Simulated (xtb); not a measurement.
# A workflow on doublet CH5BSSi+, part 2 of 2

xtb 6.7.1.

## 3. Cation: vibrational wavenumbers at GFN2-xTB (ALPB furane) (run 2)

coord reads:

```
$coord
     -0.116898458069      2.479585237166     -1.557436682872  c
     -0.043293625515     -0.331684729394     -0.886357141494  b
      0.201652674759     -2.457380955202      2.339065202539  si
     -0.065913647227     -3.427736422936     -1.821147963563  s
      1.640943680319      3.444517190923     -1.075046295038  h
     -1.606210514148      3.506292337937     -0.569393378611  h
     -0.422202610764      2.761589066744     -3.578782232078  h
     -2.099561313504     -3.058994164238      3.717677102238  h
      2.678743473441     -3.003870853183      3.398936996797  h
$end
```

The run is started by

```console
$ xtb coord --chrg 1 -u 1 --alpb furane --gfn 2 --hess | tee coord.out
```

The program printed:

```text
* xtb version 6.7.1
   ID    Z sym.   atoms
    1    6 c      1
    2    5 b      2
    3   14 si     3
    4   16 s      4
    5    1 h      5-9

           -------------------------------------------------
          |                Calculation Setup                |
           -------------------------------------------------

          program call               : xtb coord --chrg 1 -u 1 --alpb furane --gfn 2 --hess
          coordinate file            : coord
          omp threads                :                     1

           -------------------------------------------------
          |                 G F N 2 - x T B                 |
           -------------------------------------------------

      * Hamiltonian:
        H0-scaling (s, p, d)           1.850000    2.230000    2.230000
        zeta-weighting                 0.500000
      * Dispersion:
        s8                             2.700000
        a1                             0.520000
        a2                             5.000000
        s9                             5.000000
      * Repulsion:
        kExp                           1.500000    1.000000
        rExp                           1.000000
      * Coulomb:
        alpha                          2.000000
        third order                    shell-resolved
        anisotropic                    true
        a3                             3.000000
        a5                             4.000000
        cn-shift                       1.200000
        cn-exp                         4.000000
        max-rad                        5.000000

      * Solvation model:               ALPB
        Solvent                        furane
        Parameter file                 internal GFN2-xTB/ALPB
        Dielectric constant                2.9400E+00
        Reference state                gsolv [1 M gas/solution]
        Free energy shift                  1.9866E-03 Eh       1.2466E+00 kcal/mol
        Temperature                        2.9815E+02 K
        Density                            9.3600E-01 kg/L
        Solvent mass                       6.8070E+01 g/mol
        Interaction kernel             P16
        Born radius scaling (c1)           1.2887E+00
        Born radii integrator          GBOBC
        Born offset                        0.0000E+00 a0       0.0000E+00 AA
        H-bond correction              true
        Ion screening                  false
        Surface tension                    1.0000E-05 Eh       1.5569E+01 dyn/cm
        Grid points                               230 per atom

          ...................................................
          :                      SETUP                      :
          :.................................................:
          :  # basis functions                  33          :
          :  # atomic orbitals                  31          :
          :  # shells                           15          :
          :  # electrons                        21          :
          :  max. iterations                   250          :
          :  Hamiltonian                  GFN2-xTB          :
          :  restarted?                      false          :
          :  GBSA solvation                   true          :
          :  PC potential                    false          :
          :  electronic temp.          300.0000000     K    :
          :  accuracy                    1.0000000          :
          :  -> integral cutoff          0.2500000E+02      :
          :  -> integral neglect         0.1000000E-07      :
          :  -> SCF convergence          0.1000000E-05 Eh   :
          :  -> wf. convergence          0.1000000E-03 e    :
          :  Broyden damping             0.4000000          :
          :  net charge                          1          :
          :  unpaired electrons                  1          :
          ...................................................

 iter      E             dE          RMSdq      gap      omega  full diag
   1    -10.4184858 -0.104185E+02  0.972E+00    2.54       0.0  T
   2    -10.5195626 -0.101077E+00  0.729E+00    2.03       1.0  T
   3    -10.5351147 -0.155520E-01  0.363E+00    2.81       1.0  T
   4    -10.5877440 -0.526294E-01  0.293E+00    2.21       1.0  T
   5    -10.6156836 -0.279396E-01  0.107E+00    2.55       1.0  T
   6    -10.6155231  0.160514E-03  0.652E-01    2.54       1.0  T
   7    -10.6162701 -0.747023E-03  0.207E-01    2.56       1.0  T
   8    -10.6163956 -0.125454E-03  0.928E-02    2.55       1.0  T
   9    -10.6164060 -0.104811E-04  0.325E-02    2.55       1.0  T
  10    -10.6164119 -0.590372E-05  0.167E-02    2.56       2.0  T
  11    -10.6164117  0.219851E-06  0.854E-03    2.56       3.9  T
  12    -10.6164121 -0.379727E-06  0.300E-03    2.56      11.1  T
  13    -10.6164121 -0.192482E-07  0.934E-04    2.56      35.7  T
  14    -10.6164121 -0.175225E-08  0.240E-04    2.56     138.8  T

   *** convergence criteria satisfied after 14 iterations ***

         #    Occupation            Energy/Eh            Energy/eV
      -------------------------------------------------------------
         1        2.0000           -0.8495313             -23.1169
       ...           ...                  ...                  ...
         5        2.0000           -0.5453734             -14.8404
         6        2.0000           -0.5446384             -14.8204
         7        2.0000           -0.5321795             -14.4813
         8        2.0000           -0.5291844             -14.3998
         9        2.0000           -0.5021821             -13.6651
        10        2.0000           -0.4849803             -13.1970
        11        1.0000           -0.4337171             -11.8020 (HOMO)
        12                         -0.3397609              -9.2454 (LUMO)
        13                         -0.3205658              -8.7230
        14                         -0.2839414              -7.7264
        15                         -0.2431689              -6.6170
        16                         -0.2376923              -6.4679
       ...                                ...                  ...
        31                          0.8335353              22.6816
      -------------------------------------------------------------
                  HL-Gap            0.0939562 Eh            2.5567 eV
             Fermi-level           -0.4230438 Eh          -11.5116 eV

 SCC (total)                   0 d,  0 h,  0 min,  0.004 sec
 SCC setup                      ...        0 min,  0.000 sec (  3.328%)
 Dispersion                     ...        0 min,  0.000 sec (  0.593%)
 classical contributions        ...        0 min,  0.000 sec (  0.111%)
 integral evaluation            ...        0 min,  0.001 sec ( 13.042%)
 iterations                     ...        0 min,  0.003 sec ( 58.567%)
 molecular gradient             ...        0 min,  0.001 sec ( 22.290%)
 printout                       ...        0 min,  0.000 sec (  1.853%)

         :::::::::::::::::::::::::::::::::::::::::::::::::::::
         ::                     SUMMARY                     ::
         :::::::::::::::::::::::::::::::::::::::::::::::::::::
         :: total energy             -10.503385473482 Eh    ::
         :: w/o Gsasa/hb/shift       -10.498600930440 Eh    ::
         :: gradient norm              0.000030933058 Eh/a0 ::
         :: HOMO-LUMO gap              2.556678872841 eV    ::
         ::.................................................::
         :: SCC energy               -10.616407280292 Eh    ::
         :: -> isotropic ES            0.129495960577 Eh    ::
         :: -> anisotropic ES         -0.007102235919 Eh    ::
         :: -> anisotropic XC          0.001942423661 Eh    ::
         :: -> dispersion             -0.004217012726 Eh    ::
         :: -> Gsolv                  -0.064930908403 Eh    ::
         ::    -> Gelec               -0.060146365361 Eh    ::
         ::    -> Gsasa               -0.006767260292 Eh    ::
         ::    -> Ghb                 -0.000003887672 Eh    ::
         ::    -> Gshift               0.001986604922 Eh    ::
         :: repulsion energy           0.113021806809 Eh    ::
         :: add. restraining           0.000000000000 Eh    ::
         :: total charge               1.000000000000 e     ::
         :::::::::::::::::::::::::::::::::::::::::::::::::::::

           -------------------------------------------------
          |                Numerical Hessian                |
           -------------------------------------------------
step length          :   0.00500
SCC accuracy         :   0.30000
Hessian scale factor :   1.00000
frozen atoms in %    :   0.00000    0
RMS gradient         :   0.00003
estimated CPU  time      0.00 min

writing file <hessian>, containing the non-mass-weighted Hessian matrix in atomic units (Eₕ/Bohr²).

 projected vibrational frequencies (cm⁻¹)
eigval :       -0.00    -0.00    -0.00     0.00     0.00     0.00
eigval :       41.94   161.62   176.14   268.54   284.37   447.73
eigval :      448.07   521.42   636.95   704.56   807.11   872.37
eigval :     1227.88  1355.77  1378.85  1395.37  2356.80  2365.47
eigval :     2982.53  2986.00  3010.19
           -------------------------------------------------
          |                Property Printout                |
           -------------------------------------------------

    * Orbital Energies and Occupations

         #    Occupation            Energy/Eh            Energy/eV
      -------------------------------------------------------------
         1        2.0000           -0.8495310             -23.1169
         2        2.0000           -0.7671279             -20.8746
         3        2.0000           -0.6589277             -17.9303
         4        2.0000           -0.5652021             -15.3799
         5        2.0000           -0.5453730             -14.8404
         6        2.0000           -0.5446381             -14.8204
         7        2.0000           -0.5321793             -14.4813
         8        2.0000           -0.5291839             -14.3998
         9        2.0000           -0.5021818             -13.6651
        10        2.0000           -0.4849799             -13.1970
        11        1.0000           -0.4337166             -11.8020 (HOMO)
        12                         -0.3397598              -9.2453 (LUMO)
        13                         -0.3205651              -8.7230
        14                         -0.2839410              -7.7264
        15                         -0.2431684              -6.6169
        16                         -0.2376917              -6.4679
        17                         -0.2046172              -5.5679
        18                         -0.1777449              -4.8367
        19                         -0.0980956              -2.6693
        20                         -0.0542884              -1.4773
        21                         -0.0506303              -1.3777
        22                         -0.0182807              -0.4974
       ...                                ...                  ...
        31                          0.8335366              22.6817
      -------------------------------------------------------------
                  HL-Gap            0.0939568 Eh            2.5567 eV
             Fermi-level           -0.4230432 Eh          -11.5116 eV

     #   Z          covCN         q      C6AA      α(0)
     1   6          3.677    -0.205    24.805     7.135
     2   5          2.714     0.256    17.622     7.038
     3  14          3.606     0.549    96.826    18.895
     4  16          1.759    -0.061   143.544    20.166
     5   1          0.924     0.121     1.601     1.979
     6   1          0.924     0.118     1.630     1.997
     7   1          0.924     0.125     1.573     1.962
     8   1          0.921     0.048     2.342     2.393
     9   1          0.921     0.048     2.340     2.392

 Mol. C6AA /au·bohr⁶  :       1419.584006
Molecule has no symmetry elements
It seems to be the C1 point group
 Mol. C8AA /au·bohr⁸  :      59060.879104
 Mol. α(0) /au        :         63.956699

Wiberg/Mayer (AO) data.
largest (>0.10) Wiberg bond orders for each atom

 ---------------------------------------------------------------------------
     #   Z sym  total        # sym  WBO       # sym  WBO       # sym  WBO
 ---------------------------------------------------------------------------
     1   6      3.987 --     2      1.162     6      0.927     5      0.921
                             7      0.917
     2   5      3.421 --     4      1.501     1      1.162     3      0.599
     3  14      3.161 --     8      0.861     9      0.861     4      0.803
                             2      0.599
     4  16      2.504 --     2      1.501     3      0.803
     5   1      0.985 --     1      0.921
     6   1      0.986 --     1      0.927
     7   1      0.984 --     1      0.917
     8   1      0.998 --     3      0.861
     9   1      0.997 --     3      0.861
 ---------------------------------------------------------------------------

Topologies differ in total number of bonds
Writing topology from bond orders to xtbtopo.mol

molecular dipole:
                 x           y           z       tot (Debye)
 q only:        0.113      -0.848       1.185
   full:        0.118      -0.905       1.229       3.891
molecular quadrupole (traceless):
                xx          xy          yy          xz          yz          zz
 q only:       -4.573      -0.638       2.730       0.556      -8.447       1.843
  q+dip:       -3.241      -0.669       2.408       0.406      -9.370       0.833
   full:       -4.094      -0.646       2.607       0.499      -8.851       1.487

           -------------------------------------------------
          |               Frequency Printout                |
           -------------------------------------------------
 projected vibrational frequencies (cm⁻¹)
eigval :       -0.00    -0.00    -0.00     0.00     0.00     0.00
eigval :       41.94   161.62   176.14   268.54   284.37   447.73
eigval :      448.07   521.42   636.95   704.56   807.11   872.37
eigval :     1227.88  1355.77  1378.85  1395.37  2356.80  2365.47
eigval :     2982.53  2986.00  3010.19
 reduced masses (amu)
    1:      3.46    2:      8.24    3:      9.54    4:      7.38    5:      6.50    6:      6.78
    7:      1.05    8:      1.20    9:      3.87   10:      2.14   11:      8.58   12:      1.23
   13:      3.14   14:      1.27   15:      2.18   16:      1.38   17:      1.41   18:      1.53
   19:      8.31   20:      1.19   21:      1.06   22:      1.06   23:      1.02   24:      1.06
   25:      1.09   26:      1.09   27:      1.04
 IR intensities (km·mol⁻¹)
    1:      7.46    2:      9.00    3:      3.09    4:     12.15    5:      6.09    6:      7.38
    7:      0.14    8:      0.52    9:      2.77   10:      3.25   11:     38.95   12:     45.66
   13:     34.85   14:     44.41   15:     56.23   16:    152.83   17:     67.83   18:    126.16
   19:    360.03   20:    103.50   21:     26.97   22:     14.83   23:     22.51   24:    181.77
   25:      6.55   26:      6.02   27:     31.72
 Raman intensities (Ä⁴*amu⁻¹)
    1:      0.00    2:      0.00    3:      0.00    4:      0.00    5:      0.00    6:      0.00
    7:      0.00    8:      0.00    9:      0.00   10:      0.00   11:      0.00   12:      0.00
   13:      0.00   14:      0.00   15:      0.00   16:      0.00   17:      0.00   18:      0.00
   19:      0.00   20:      0.00   21:      0.00   22:      0.00   23:      0.00   24:      0.00
   25:      0.00   26:      0.00   27:      0.00
 output can be read by thermo (or use thermo option).
 writing <g98.out> molden fake output.
 recommended (thermochemical) frequency scaling factor: 1.0
           -------------------------------------------------
          |             Thermodynamic Functions             |
           -------------------------------------------------

c1  symmetry found (for desy threshold:  0.10E+00) used in thermo

          ...................................................
          :                      SETUP                      :
          :.................................................:
          :  # frequencies                          21      :
          :  # imaginary freq.                       0      :
          :  linear?                             false      :
          :  only rotor calc.                    false      :
          :  symmetry                               c1      :
          :  rotational number                       1      :
          :  scaling factor                  1.0000000      :
          :  rotor cutoff                   50.0000000 cm⁻¹ :
          :  imag. cutoff                  -20.0000000 cm⁻¹ :
          :.................................................:

    mode    ω/cm⁻¹     T·S(HO)/kcal·mol⁻¹    T·S(FR)/kcal·mol⁻¹   T·S(vib)
   ------------------------------------------------------------------------
       1     41.94    -1.53999 ( 33.12%)    -1.10778 ( 66.88%)    -1.25092
       2    161.62    -0.75455 ( 99.09%)    -0.70878 (  0.91%)    -0.75413
       3    176.14    -0.70628 ( 99.35%)    -0.68330 (  0.65%)    -0.70614
       4    268.54    -0.47871 ( 99.88%)    -0.55845 (  0.12%)    -0.47880
       5    284.37    -0.44938 ( 99.90%)    -0.54148 (  0.10%)    -0.44947
   ------------------------------------------------------------------------

   temp. (K)  partition function   enthalpy   heat capacity  entropy
                                   cal/mol     cal/K/mol   cal/K/mol   J/K/mol
 298.15  VIB   51.0                 2599.772     15.924     15.564
         ROT  0.120E+06              888.727      2.981     26.216
         INT  0.611E+07             3488.500     18.905     41.780
         TR   0.253E+26             1481.212      4.968     39.337
         TOT                        4969.7120    23.8732    81.1170   339.3935

       T/K    H(0)-H(T)+PV         H(T)/Eh          T*S/Eh         G(T)/Eh
   ------------------------------------------------------------------------
    298.15    0.791974E-02    0.635746E-01    0.385413E-01    0.250333E-01
   ------------------------------------------------------------------------

         :::::::::::::::::::::::::::::::::::::::::::::::::::::
         ::                  THERMODYNAMIC                  ::
         :::::::::::::::::::::::::::::::::::::::::::::::::::::
         :: total free energy         -10.478352168554 Eh   ::
         ::.................................................::
         :: total energy              -10.503385474279 Eh   ::
         :: zero point energy           0.055654864339 Eh   ::
         :: G(RRHO) w/o ZPVE           -0.030621558614 Eh   ::
         :: G(RRHO) contrib.            0.025033305725 Eh   ::
         :::::::::::::::::::::::::::::::::::::::::::::::::::::

           -------------------------------------------------
          | TOTAL ENERGY              -10.503385474279 Eh   |
          | TOTAL ENTHALPY            -10.439810869694 Eh   |
          | TOTAL FREE ENERGY         -10.478352168554 Eh   |
          | GRADIENT NORM               0.000031033084 Eh/α |
          | HOMO-LUMO GAP               2.556694166494 eV   |
           -------------------------------------------------

------------------------------------------------------------------------
------------------------------------------------------------------------
 total:
 * wall-time:     0 d,  0 h,  0 min,  0.166 sec
 *  cpu-time:     0 d,  0 h,  0 min,  0.166 sec
 * ratio c/w:     1.000 speedup
 SCF:
 * wall-time:     0 d,  0 h,  0 min,  0.004 sec
 *  cpu-time:     0 d,  0 h,  0 min,  0.004 sec
 * ratio c/w:     1.000 speedup
 analytical hessian:
 * wall-time:     0 d,  0 h,  0 min,  0.155 sec
 *  cpu-time:     0 d,  0 h,  0 min,  0.155 sec
 * ratio c/w:     1.000 speedup
```

Standard error:

```text
normal termination of xtb
```

Wall time 0.18 s (1 thread of Arm Neoverse V2, shared host).

## 4. Outcome

What follows sums up all 2 parts.

| quantity | value |
| --- | --- |
| run 1, GFN2-xTB: total energy at the end | -10.50339 Eh |
| run 1, GFN2-xTB: HOMO energy (partly filled) | -11.80 eV |
| run 1, GFN2-xTB: LUMO energy | -9.25 eV |
| run 1, GFN2-xTB: dispersion energy | -11.07 kJ/mol |
| run 1, GFN2-xTB: solvent term in the energy | -170.5 kJ/mol |
| run 1, GFN2-xTB: mean polarisability (D4 model) | 64.0 bohr³ |
| cation: total energy | -10.50339 Eh |
| cation: HOMO energy (partly filled) | -11.80 eV |
| cation: LUMO energy | -9.25 eV |
| cation: dispersion energy | -11.07 kJ/mol |
| cation: solvent term in the energy | -170.5 kJ/mol |
| cation: mean polarisability (D4 model) | 64.0 bohr³ |
| cation: lowest harmonic wavenumber | 42 cm⁻¹ |
| cation: highest harmonic wavenumber | 3010 cm⁻¹ |
| cation: zero-point energy | 146.1 kJ/mol |

**Reading.** The optimisation (run 1, GFN2-xTB) took 37 steps and changed the energy by -1.139 eV. All 21 modes (cation) are real, so the shape is a minimum at this level.
